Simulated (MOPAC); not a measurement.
# SiH2SClO2 (SMILES O[Si](O)([S])Cl): PM7-

Aim: a geometry optimisation of SiH2SClO2. 

The results are computed with MOPAC 23.2.5.

15 further runs of the same task are left out: 1 that didn't finish, 14 set aside as unsound or not needed.

## (1) Starting point

SiH2SClO2 has 7 atoms, charge 0, and is taken as a doublet. SMILES: `O[Si](O)([S])Cl`. All atoms were displaced at random from a relaxed shape. The run starts from this shape.

Bond lengths: O1–Si2 1.613 Å, Si2–O3 1.625 Å, Si2–S4 2.104 Å, Si2–Cl5 2.053 Å, O1–H6 0.970 Å, O3–H7 0.952 Å. Angles: O1–Si2–O3 105.8°, O1–Si2–S4 116.2°, O1–Si2–Cl5 110.7°, O3–Si2–S4 111.2°, O3–Si2–Cl5 110.8°, S4–Si2–Cl5 102.2°, Si2–O1–H6 116.5°, Si2–O3–H7 117.9°.

## (2) A structure relaxation at PM7-

File calc.mop:

```
CYCLES=300 GNORM=0.01 PRECISE BONDS EF DISP DOUBLET PM7- AUX(PRECISION=9) THREADS=1
optimise of ClH2O2SSi

O     -0.709878     0.388442     1.088602
Si     0.015780    -0.018577    -0.293567
O      1.006795    -1.252462     0.074161
S     -1.252039    -0.513998    -1.897747
Cl     1.075336     1.567789    -1.051007
H     -1.338844     1.125040     1.046650
H      1.295033    -1.337602     0.976988
```

The run is started by

```sh
$ mopac calc.mop
```

calc.out:

```text
MOPAC v23.2.5
PM7- CALCULATION RESULTS
[...]
 *  GNORM      - EXIT WHEN GRADIENT NORM DROPS BELOW 0.010
[...]
           Empirical Formula: H2 O2 Si S Cl  =     7 atoms
      MOLECULAR POINT GROUP   :   C1
[...]
 CYCLE:     1 TIME:   0.008 TIME LEFT:  2.00D  GRAD.:    66.123 HEAT: -165.4871
[...]
 CYCLE:    43 TIME:   0.008 TIME LEFT:  2.00D  GRAD.:     0.008 HEAT: -169.8670
[...]
     SCF FIELD WAS ACHIEVED
[...]
                              SUM =       -169.86705 KCAL/MOL = FINAL HEAT OF FORMATION
          TOTAL ENERGY            =      -1166.29650 EV
          ELECTRONIC ENERGY       =      -3209.01739 EV
          CORE-CORE REPULSION     =       2042.72089 EV
          COSMO AREA              =        129.79 SQUARE ANGSTROMS
          COSMO VOLUME            =        120.65 CUBIC ANGSTROMS
          GRADIENT NORM           =          0.00837          =       0.00316 PER ATOM
          IONIZATION POTENTIAL    =          9.460879 EV
          ALPHA SOMO LUMO (EV)    =         -9.679 -1.096
          BETA  SOMO LUMO (EV)    =         -9.461 -2.953
          NO. OF ALPHA ELECTRONS  =         16
          NO. OF BETA  ELECTRONS  =         15
          MOLECULAR WEIGHT        =        129.6131         POINT GROUP:  C1
[...]
                             CARTESIAN COORDINATES
   1    O       -0.728422036     0.432456419     1.015947558
   2   Si        0.011196773    -0.007060488    -0.308728923
   3    O        0.940615163    -1.221671003     0.049511463
   4    S       -1.250474494    -0.567860107    -1.874941189
   5   Cl        1.105240279     1.558818222    -0.999499042
   6    H       -1.346420572     1.138439995     1.210065992
   7    H        1.478179937    -1.352853591     0.847179000
           Empirical Formula: H2 O2 Si S Cl  =     7 atoms
      MOLECULAR POINT GROUP   :   C1
[...]
              NET ATOMIC CHARGES AND DIPOLE CONTRIBUTIONS
  ATOM NO.   TYPE          CHARGE      No. of ELECS.   s-Pop       p-Pop       d-Pop
    1          O          -0.633634        6.6336     1.67297     4.96067
    2         Si           0.563810        3.4362     0.72428     2.33681     0.37511
    3          O          -0.586376        6.5864     1.68762     4.89876
    4          S           0.022126        5.9779     1.92669     4.01543     0.03576
    5         Cl          -0.154373        7.1544     1.97886     5.17143     0.00408
    6          H           0.396372        0.6036     0.60363
    7          H           0.392075        0.6079     0.60793
 DIPOLE           X         Y         Z       TOTAL
 POINT-CHG.    -1.134     0.509     0.374     1.298
 HYBRID         0.317    -0.172     1.250     1.301
 SUM           -0.817     0.337     1.624     1.849
[...]
                    (S**2)  =    0.756045
[...]
 * JOB ENDED NORMALLY *
[...]
```

It took 0.38 s on 1 thread of AMD EPYC 9R45 (Zen 5), shared host.

Step by step:

```
step  energy from the first frame kept (eV)  largest force (eV/Å)
   0                                 0.0000                1.8423
   2                                -0.1239                0.9934
   4                                -0.1623                0.5539
   6                                -0.1762                0.1937
   8                                -0.1825                0.1303
  10                                -0.1850                0.0445
  12                                -0.1858                0.0633
  14                                -0.1869                0.0639
  16                                -0.1877                0.0335
  18                                -0.1887                0.0338
  20                                -0.1895                0.0328
  22                                -0.1897                0.0263
  24                                -0.1899                0.0208
  26                                -0.1899                0.0136
  28                                -0.1899                0.0047
  30                                -0.1899                0.0023
  32                                -0.1899                0.0014
  34                                -0.1899                0.0021
  36                                -0.1899                0.0013
  38                                -0.1899                0.0013
  40                                -0.1899                0.0007
  42                                -0.1899                0.0002
```

After the run. Bond lengths: O1–Si2 1.580 Å, Si2–O3 1.571 Å, Si2–S4 2.088 Å, Si2–Cl5 2.031 Å, O1–H6 0.958 Å, O3–H7 0.971 Å. Angles: O1–Si2–O3 107.5°, O1–Si2–S4 114.9°, O1–Si2–Cl5 108.8°, O3–Si2–S4 108.7°, O3–Si2–Cl5 110.8°, S4–Si2–Cl5 106.1°, Si2–O1–H6 132.6°, Si2–O3–H7 128.3°.

## (3) Outcome

Level: PM7-.

```
                  quantity            value
   total energy at the end     -42.86061 Eh
             dipole moment           1.85 D
HOMO energy (over α and β)         -9.46 eV
LUMO energy (over α and β)         -2.95 eV
         heat of formation  -169.9 kcal/mol
                      ⟨S²⟩            0.756
```

**Reading.** At the final geometry: Bond lengths: O1–Si2 1.580 Å, Si2–O3 1.571 Å, Si2–S4 2.088 Å, Si2–Cl5 2.031 Å, O1–H6 0.958 Å, O3–H7 0.971 Å. Angles: O1–Si2–O3 107.5°, O1–Si2–S4 114.9°, O1–Si2–Cl5 108.8°, O3–Si2–S4 108.7°, O3–Si2–Cl5 110.8°, S4–Si2–Cl5 106.1°, Si2–O1–H6 132.6°, Si2–O3–H7 128.3°. The optimisation took 42 steps and changed the energy by -0.190 eV.
